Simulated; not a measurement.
# KSbAu (element-swapped structure): how the settings move a single-point run

Aim: see which settings change the result for KSbAu (element-swapped structure), by how much, and at what cost.

Computed with an electronic-structure code (reference: DFT PBE, plane waves, PAW, scalar-relativistic, no spin polarisation, unless a step's input says otherwise).

## 1. The structure to begin with

The structure is hexagonal, space group P6_3/mmc (No. 194). Conventional cell: a = 4.765 Å, b = 4.765 Å, c = 9.335 Å, α = 90.00°, β = 90.00°, γ = 120.00°. Au (site symmetry -3m) has 6 K at 3.61 Å and 6 Sb at 3.61 Å as nearest neighbours. Around K (site symmetry -6m2) lie 3 Sb at 2.75 Å. Sb (site symmetry -6m2) has 3 K at 2.75 Å as nearest neighbours.

Coordinates:

```
Au K Sb
1.0
     4.76512    0.00000    0.00000
    -2.38256    4.12672    0.00000
     0.00000    0.00000    9.33545
Au K Sb
2 2 2
Cartesian
  0.0000 0.0000 0.0000
  0.0000 0.0000 4.6677
  -0.0002 2.7513 2.3339
  2.3823 1.3754 7.0016
  -0.0002 2.7513 7.0016
  2.3823 1.3754 2.3339
```

## 2. Reference

input.yaml

```yaml
crystal:
  lattice:
    - [4.765118, 0.0, 0.0]
    - [-2.382559, 4.126717, 0.0]
    - [0.0, 0.0, 9.335454]
  atoms:
    - { symbol: Au, position: [0.0, 0.0, 0.0] }
    - { symbol: Au, position: [0.0, 0.0, 0.5] }
    - { symbol: K, position: [0.3333, 0.6667, 0.25] }
    - { symbol: K, position: [0.6666, 0.3333, 0.75] }
    - { symbol: Sb, position: [0.3333, 0.6667, 0.75] }
    - { symbol: Sb, position: [0.6666, 0.3333, 0.25] }
  symmetry: { tolerance: 0.0003 }
kpoints:
  mp_grid: { grid: [4, 4, 2], shift: [0, 0, 0] }
magnetization:
  spin_polarized: false
scf:
  occupations: { method: fermi_dirac }
hamiltonian:
  pseudopotentials: { kind: paw }
  xc: pbe
basis:
  ecutwfc: 420
output:
  forces: true
  stress: true
  eigenvalues: true
```

Run with:

```
$ dft run input.yaml --threads 1 --pin off --max-ram 2560MiB --backend cpu --events-out ev --progress --plain --runs-dir out
```

The program printed, shortened:

```text
Warning: the atoms were moved onto the symmetric positions of the space group found under crystal.symmetry.tolerance 3.0e-4 (fractional; no operation is sought that the atoms, as they stand in a round, miss by more than twice it, and no atom is moved by as much as it), and the run uses [...]
Warning: RAYON_NUM_THREADS=1 ignored (pool sized by the plan → 1); use --threads N
[...]
Pseudopotentials: kind: paw
Pseudopotential: Au, paw, valence charge 19, recommended cutoff 420 eV (normal), Au.paw
Pseudopotential: K, paw, valence charge 9, recommended cutoff 420 eV (normal), K.paw
Pseudopotential: Sb, paw, valence charge 15, recommended cutoff 420 eV (normal), Sb.paw
Functional definition: PBE
[...]
Crystal: 6 atoms, lattice volume = 183.575 Å³
Basis set: ecut = 420 eV, 3577 PW (Γ), exchange–correlation on 64×64×128 points (8 copies of the dense FFT grid, shifted against one another)
Bands: 52, of which v1, the nominal top of the filled ones, is band 43 counted from 1 (42 counted from 0)
Symmetry: 24 space group operations
Space group: P63/mmc (ITA 194), of the structure as read, at distance tolerance 1.7e-3 Å
k-points: 8 of 32
[...]
SCF iter   1: F=—  HF=-42337.838447 eV  |F-HF|=—  |Δ(HF+E_count)|=         —  Δρ=3.37e-3  dr2=4.55e-2  ethr=1.77e-3  ⟨swp⟩=8.6  Hψ=1743  notcnv=0  defer=5
[...]
SCF iter   7: F=-42337.830121 eV  HF=-42337.830121 eV  |F-HF|=1.38e-8  |Δ(HF+E_count)|=   1.97e-7  Δρ=3.92e-6  dr2=1.87e-8  ethr=1.16e-10  ⟨swp⟩=10.6  Hψ=1875  notcnv=0
[...]
SCF converged after 7 iterations
Free energy (F): -42337.830121 eV
[...]
E sigma→0 (E₀):  -42337.710875 eV
Entropy (-TS):   -0.238491 eV (-39.748 meV/atom)
Fermi energy:    7.569214 eV
[...]
--- Forces (eV/Å), atoms counted from 1 ---
  atom   1  Au     0.00000000    -0.00000000     0.00000000
  atom   2  Au     0.00000000     0.00000000    -0.00000000
  atom   3  K      0.00000000    -0.00000000     0.00000000
  atom   4  K     -0.00000000     0.00000000    -0.00000000
  atom   5  Sb     0.00000000     0.00000000    -0.00000000
  atom   6  Sb     0.00000000    -0.00000000     0.00000000
[...]
--- Stress (GPa, compression-positive) ---
       10.890674       0.000000       0.000000
        0.000000      10.890674       0.000000
        0.000000       0.000000      -8.834114
  P = ⅓ Tr σ = 4.3157 GPa (43.157 kbar)
--- Band table (eV; the first three rows and the last of 8) ---
[...]
```

Run time: 4.2 s. Hardware: 1 thread of Arm Neoverse V1, shared host; peak memory 0.43 GiB.

## 3. Variant: occupations.method methfessel_paxton, occupations.width 0.01

input.yaml: that of step 2 with these lines changed.

```diff
@@ -18,3 +18,3 @@
 scf:
-  occupations: { method: fermi_dirac }
+  occupations: { method: methfessel_paxton, width: 0.01 }
 hamiltonian:
```

Run with:

```
$ dft run input.yaml --threads 1 --pin off --max-ram 2560MiB --backend cpu --events-out ev --progress --plain --runs-dir out
```

The program printed, shortened:

```text
Warning: the atoms were moved onto the symmetric positions of the space group found under crystal.symmetry.tolerance 3.0e-4 (fractional; no operation is sought that the atoms, as they stand in a round, miss by more than twice it, and no atom is moved by as much as it), and the run uses [...]
Warning: RAYON_NUM_THREADS=1 ignored (pool sized by the plan → 1); use --threads N
[...]
[... 5 set-up lines as earlier in the session ...]
[...]
Crystal: 6 atoms, lattice volume = 183.575 Å³
Basis set: ecut = 420 eV, 3577 PW (Γ), exchange–correlation on 64×64×128 points (8 copies of the dense FFT grid, shifted against one another)
Bands: 52, of which v1, the nominal top of the filled ones, is band 43 counted from 1 (42 counted from 0)
[... 1 set-up line as earlier in the session ...]
[...]
SCF converged after 12 iterations
Stability not checked: this state was not tested for a lower state beside it, because cold or Methfessel-Paxton smearing, or corrected tetrahedra, fill the levels in a way that the test cannot read (fill_not_monotonic; see scf.lower_state_search)
Free energy (F): -42337.678711 eV
[...]
E sigma→0 (E₀):  -42337.678508 eV
Entropy (-TS):   -0.000811 eV (-0.135 meV/atom)
Fermi energy:    7.475839 eV
[...]
--- Forces (eV/Å), atoms counted from 1 ---
  atom   1  Au     0.00000000     0.00000000    -0.00000000
  atom   2  Au     0.00000000    -0.00000000    -0.00000000
  atom   3  K      0.00000000    -0.00000000     0.00000000
  atom   4  K      0.00000000     0.00000000    -0.00000000
  atom   5  Sb     0.00000000     0.00000000    -0.00000000
  atom   6  Sb     0.00000000    -0.00000000     0.00000000
[...]
--- Stress (GPa, compression-positive) ---
       10.778176       0.000000       0.000000
       -0.000000      10.778176       0.000000
        0.000000       0.000000      -8.860169
  P = ⅓ Tr σ = 4.2321 GPa (42.321 kbar)
--- Band table (eV; the first three rows and the last of 8) ---
[...]
```

It took 5.5 s on 1 thread of Arm Neoverse V1, shared host; peak memory 0.43 GiB.

Changing the smearing moves the energy by +5.4 meV/atom (σ→0 values). Cost: 12 SCF cycles against 7.

## 4. Changing settings: xc r2scan

input.yaml: that of step 2 with these lines changed.

```diff
@@ -21,3 +21,3 @@
   pseudopotentials: { kind: paw }
-  xc: pbe
+  xc: r2scan
 basis:
```

Run with:

```
$ dft run input.yaml --threads 1 --pin off --max-ram 2560MiB --backend cpu --events-out ev --progress --plain --runs-dir out
```

The program printed, shortened:

```text
Warning: the atoms were moved onto the symmetric positions of the space group found under crystal.symmetry.tolerance 3.0e-4 (fractional; no operation is sought that the atoms, as they stand in a round, miss by more than twice it, and no atom is moved by as much as it), and the run uses [...]
Warning: basis.ecutwfc = 420 eV is below the records' recommended 500 eV, and the density's cutoff is lower with it unless basis.ecutrho_ratio is high enough to keep the records' density cutoff: compare with a run at a higher cutoff
Warning: RAYON_NUM_THREADS=1 ignored (pool sized by the plan → 1); use --threads N
[...]
[... 1 set-up line as earlier in the session ...]
Pseudopotential: Au, paw, valence charge 19, recommended cutoff 500 eV (meta_gga), Au.paw
Pseudopotential: K, paw, valence charge 9, recommended cutoff 500 eV (meta_gga), K.paw
Pseudopotential: Sb, paw, valence charge 15, recommended cutoff 500 eV (meta_gga), Sb.paw
Functional definition: r2SCAN
[...]
Crystal: 6 atoms, lattice volume = 183.575 Å³
Basis set: ecut = 420 eV, 3577 PW (Γ), exchange–correlation on 128×128×256 points (64 copies of the dense FFT grid, shifted against one another)
[...]
[... 2 set-up lines as earlier in the session ...]
k-points: 8 of 32
[...]
SCF iter   1: F=—  HF=-42404.486020 eV  |F-HF|=—  |Δ(HF+E_count)|=         —  Δρ=9.10e-3  dr2=2.64e-1  dr2_τ=1.73e-2  ethr=1.77e-3  ⟨swp⟩=9.1  Hψ=1745  notcnv=0  defer=5
[...]
SCF iter   8: F=-42404.488783 eV  HF=-42404.488783 eV  |F-HF|=7.88e-9  |Δ(HF+E_count)|=   1.29e-7  Δρ=6.41e-6  dr2=6.49e-8  dr2_τ=1.90e-9  ethr=1.16e-10  ⟨swp⟩=9.6  Hψ=2248  notcnv=0
[...]
SCF converged after 8 iterations
Free energy (F): -42404.488783 eV
[...]
E sigma→0 (E₀):  -42404.371136 eV
Entropy (-TS):   -0.235295 eV (-39.216 meV/atom)
Fermi energy:    7.413785 eV
[...]
--- Forces (eV/Å), atoms counted from 1 ---
  atom   1  Au     0.00000000     0.00000000    -0.00000000
  atom   2  Au     0.00000000    -0.00000000    -0.00000000
  atom   3  K      0.00000000    -0.00000000    -0.00000000
  atom   4  K      0.00000000     0.00000000     0.00000000
  atom   5  Sb    -0.00000000     0.00000000     0.00000000
  atom   6  Sb    -0.00000000    -0.00000000    -0.00000000
[...]
--- Stress (GPa, compression-positive) ---
       10.502491       0.000000       0.000000
        0.000000      10.502491      -0.000000
        0.000000      -0.000000     -10.159270
  P = ⅓ Tr σ = 3.6152 GPa (36.152 kbar)
--- Band table (eV; the first three rows and the last of 8) ---
[...]
```

Wall time 10 s (1 thread of Arm Neoverse V1, shared host); peak memory 0.69 GiB.

A change of functional puts the total energy on another scale; the pressure goes from 4.3 to 3.6 GPa. The cutoff is under what these potentials recommend, as the log warns, so basis error is mixed in. Cost: 8 SCF cycles against 7, 10 s against 4.2 s.

## 5. Variant: symmetry.detect false, pseudopotentials.source jth, tolerance left out

input.yaml: that of step 2 with these lines changed.

```diff
@@ -12,3 +12,3 @@
     - { symbol: Sb, position: [0.6666, 0.3333, 0.25] }
-  symmetry: { tolerance: 0.0003 }
+  symmetry: { detect: false }
 kpoints:
@@ -20,3 +20,3 @@
 hamiltonian:
-  pseudopotentials: { kind: paw }
+  pseudopotentials: { kind: paw, source: jth }
   xc: pbe
@@ -28 +28,5 @@
   eigenvalues: true
+  write_density: true
+  write_potential: true
+  elf: true
+  volumetric_format: npy
```

Run with:

```
$ dft run input.yaml --threads 1 --pin off --max-ram 2560MiB --backend cpu --events-out ev --progress --plain --runs-dir out
```

The program printed, shortened:

```text
Warning: basis.ecutwfc = 420 eV is below the records' recommended 1950 eV, and the density's cutoff is lower with it unless basis.ecutrho_ratio is high enough to keep the records' density cutoff: compare with a run at a higher cutoff
Warning: <dir> the checks of this Au dataset prove no rule for summing its radial tables, as where they were carried onto another mesh than they were made on, and Gregory's rule is taken, under which a leading mesh point left out moves its sums only by what lay on the interval it spanned. [...]
Warning: <dir> the checks of this K dataset prove no rule for summing its radial tables, as where they were carried onto another mesh than they were made on, and Gregory's rule is taken, under which a leading mesh point left out moves its sums only by what lay on the interval it spanned. [...]
Warning: <dir> the checks of this Sb dataset prove no rule for summing its radial tables, as where they were carried onto another mesh than they were made on, and Gregory's rule is taken, under which a leading mesh point left out moves its sums only by what lay on the interval it spanned. [...]
Warning: RAYON_NUM_THREADS=1 ignored (pool sized by the plan → 1); use --threads N
[...]
[... 1 set-up line as earlier in the session ...]
Pseudopotential: Au, paw, valence charge 11, recommended cutoff 750 eV (normal), Au.paw
Pseudopotential: K, paw, valence charge 9, recommended cutoff 690 eV (normal), K.paw
Pseudopotential: Sb, paw, valence charge 15, recommended cutoff 1950 eV (normal), Sb.paw
[... 1 set-up line as earlier in the session ...]
[...]
Crystal: 6 atoms, lattice volume = 183.575 Å³
Basis set: ecut = 420 eV, 3577 PW (Γ), exchange–correlation on 64×64×128 points (8 copies of the dense FFT grid, shifted against one another)
Bands: 42, of which v1, the nominal top of the filled ones, is band 35 counted from 1 (34 counted from 0)
Symmetry: 1 space group operations
k-points: 20 of 32 (time reversal used)
[...]
SCF iter   1: F=—  HF=-37118.653655 eV  |F-HF|=—  |Δ(HF+E_count)|=         —  Δρ=1.13e-1  dr2=5.90e1  ethr=3.10e-3  ⟨swp⟩=9.6  Hψ=5158  notcnv=0
[...]
SCF iter  12: F=-37110.194363 eV  HF=-37110.194363 eV  |F-HF|=8.66e-9  |Δ(HF+E_count)|=   1.73e-8  Δρ=3.88e-6  dr2=3.21e-8  ethr=1.43e-10  ⟨swp⟩=14.7  Hψ=7991  notcnv=0
[...]
SCF converged after 12 iterations
Free energy (F): -37110.194363 eV
[...]
E sigma→0 (E₀):  -37110.075451 eV
Entropy (-TS):   -0.237824 eV (-39.637 meV/atom)
Fermi energy:    6.809899 eV
[...]
--- Forces (eV/Å), atoms counted from 1 ---
  atom   1  Au     0.00009578    -0.00000002     0.00000148
  atom   2  Au     0.00009577     0.00000000    -0.00000143
  atom   3  K      0.00007036    -0.00237155    -0.00000786
  atom   4  K      0.00007029     0.00237145     0.00000759
  atom   5  Sb    -0.00016623    -0.00202025    -0.00001622
  atom   6  Sb    -0.00016624     0.00202023     0.00001630
[...]
--- Stress (GPa, compression-positive) ---
       11.069724       0.000000      -0.000000
        0.000000      11.085757       0.000000
       -0.000000       0.000000      -8.791439
  P = ⅓ Tr σ = 4.4547 GPa (44.547 kbar)
--- Band table (eV; the first three rows and the last of 20) ---
[...]
```

Run time: 19 s. Hardware: 1 thread of Arm Neoverse V1, shared host; peak memory 0.39 GiB.

A change of potentials puts the total energy on another scale; pressure, gap, moments and forces, where computed, barely move. The cutoff is far under what these potentials recommend, so these values carry a basis error that can be large.

## 6. Variant: symmetry.detect false, occupations.method tetrahedron_uncorrected, tolerance left out

input.yaml: that of step 2 with these lines changed.

```diff
@@ -12,3 +12,3 @@
     - { symbol: Sb, position: [0.6666, 0.3333, 0.25] }
-  symmetry: { tolerance: 0.0003 }
+  symmetry: { detect: false }
 kpoints:
@@ -18,3 +18,3 @@
 scf:
-  occupations: { method: fermi_dirac }
+  occupations: { method: tetrahedron_uncorrected }
 hamiltonian:
@@ -28 +28,5 @@
   eigenvalues: true
+  write_density: true
+  write_potential: true
+  elf: true
+  volumetric_format: npy
```

Run with:

```
$ dft run input.yaml --threads 1 --pin off --max-ram 2560MiB --backend cpu --events-out ev --progress --plain --runs-dir out
```

The program printed, shortened:

```text
Warning: RAYON_NUM_THREADS=1 ignored (pool sized by the plan → 1); use --threads N
band count auto-derived: 54 (N_el = 86.0; filled up to band 43; 52 by the electrons, moments and atoms)
[...]
[... 5 set-up lines as earlier in the session ...]
[...]
Crystal: 6 atoms, lattice volume = 183.575 Å³
Basis set: ecut = 420 eV, 3577 PW (Γ), exchange–correlation on 64×64×128 points (8 copies of the dense FFT grid, shifted against one another)
Bands: 54, of which v1, the nominal top of the filled ones, is band 43 counted from 1 (42 counted from 0)
[... 1 set-up line as earlier in the session ...]
k-points: 20 of 32 (time reversal used)
[...]
SCF iter   9: F=-42337.590071 eV  HF=-42337.590071 eV  |F-HF|=1.48e-9  |Δ(HF+E_count)|=   1.35e-7  Δρ=3.08e-6  dr2=3.35e-8  ethr=1.16e-10  ⟨swp⟩=13.4  Hψ=7473  notcnv=0
[...]
SCF converged after 9 iterations
Free energy (F): -42337.590071 eV
[...]
E sigma→0 (E₀):  -42337.590071 eV
Entropy (-TS):   -0.063611 eV (-10.602 meV/atom)
Fermi energy:    7.606836 eV
[...]
--- Forces (eV/Å), atoms counted from 1 ---
  atom   1  Au     0.00022035     0.00000005    -0.00000606
  atom   2  Au     0.00021900    -0.00000082     0.00000611
  atom   3  K      0.00005558    -0.00230606    -0.00000014
  atom   4  K      0.00005585     0.00230635    -0.00000009
  atom   5  Sb    -0.00029550    -0.00177977    -0.00000026
  atom   6  Sb    -0.00029543     0.00177962     0.00000014
[...]
--- Stress (GPa, compression-positive) ---
       11.040885       0.000001      -0.000001
        0.000001      11.057039      -0.000000
       -0.000001      -0.000000      -8.938881
  P = ⅓ Tr σ = 4.3863 GPa (43.863 kbar)
--- Band table (eV; the first three rows and the last of 20) ---
[...]
```

It took 17 s on 1 thread of Arm Neoverse V1, shared host; peak memory 0.44 GiB.

Changing the use of symmetry and smearing moves the energy by +20.1 meV/atom (σ→0 values).

## 7. Comparison

```
                                                                                     run     ending         energy change  pressure (GPa)  gap (eV)  force (eV/Å)  cycles   time
                                                                               reference  converged                     0             4.3      0.00          0.00       7  4.2 s
                         1: occupations.method methfessel_paxton, occupations.width 0.01  converged   +5.4 meV/atom (σ→0)             4.2      0.00          0.00      12  5.5 s
                                                                            2: xc r2scan  converged        not comparable             3.6      0.00          0.00       8   10 s
               3: symmetry.detect false, pseudopotentials.source jth, tolerance left out  converged        not comparable             4.5      0.00          0.00      12   19 s
4: symmetry.detect false, occupations.method tetrahedron_uncorrected, tolerance left out  converged  +20.1 meV/atom (σ→0)             4.4      0.00          0.00       9   17 s
```

Times don't compare one to one where runs were asked for different outputs or read a saved state (see the inputs); cycles may leave out searches for a lower state.

Residual by cycle in the longest SCF loop of each run; runs are numbered as in the table. The quantity is the density residual dr2, in eV.

```
cycle  reference    run 1    run 2    run 3    run 4
    1     0.0455    0.141    0.264       59   0.0308
    2    0.00447   0.0685   0.0334     19.1  0.00932
    3     9.1e-4    0.028  0.00995     2.09   5.9e-4
    4     2.2e-4   0.0209  0.00168   0.0723   1.4e-4
    5     7.3e-6  0.00561   7.5e-5  0.00629   1.0e-5
    6     3.4e-7  0.00337   1.3e-5  0.00235   4.3e-6
    7     1.9e-8   2.1e-4   1.0e-6   2.6e-4   3.7e-6
    8          -   5.9e-6   6.5e-8   3.4e-5   1.7e-7
    9          -   2.0e-6        -   8.2e-6   3.4e-8
   10          -   4.3e-7        -   1.4e-6        -
   11          -   8.6e-7        -   1.5e-7        -
   12          -   4.7e-8        -   3.2e-8        -
```

Of the converged runs whose energies compare with the reference's, «symmetry.detect false, occupations.method tetrahedron_uncorrected, tolerance left out» moves the energy most (+20.1 meV/atom) and «occupations.method methfessel_paxton, occupations.width 0.01» least (+5.4 meV/atom). Runs 2 and 3 ran under the cutoff that the potentials recommend, as the log warns, so basis error is mixed into their values, and swamps them where the cutoff is far short.

Caveats on the reference run: its mesh is coarse for a cell with so small a gap or none; the structure is made up and not relaxed.
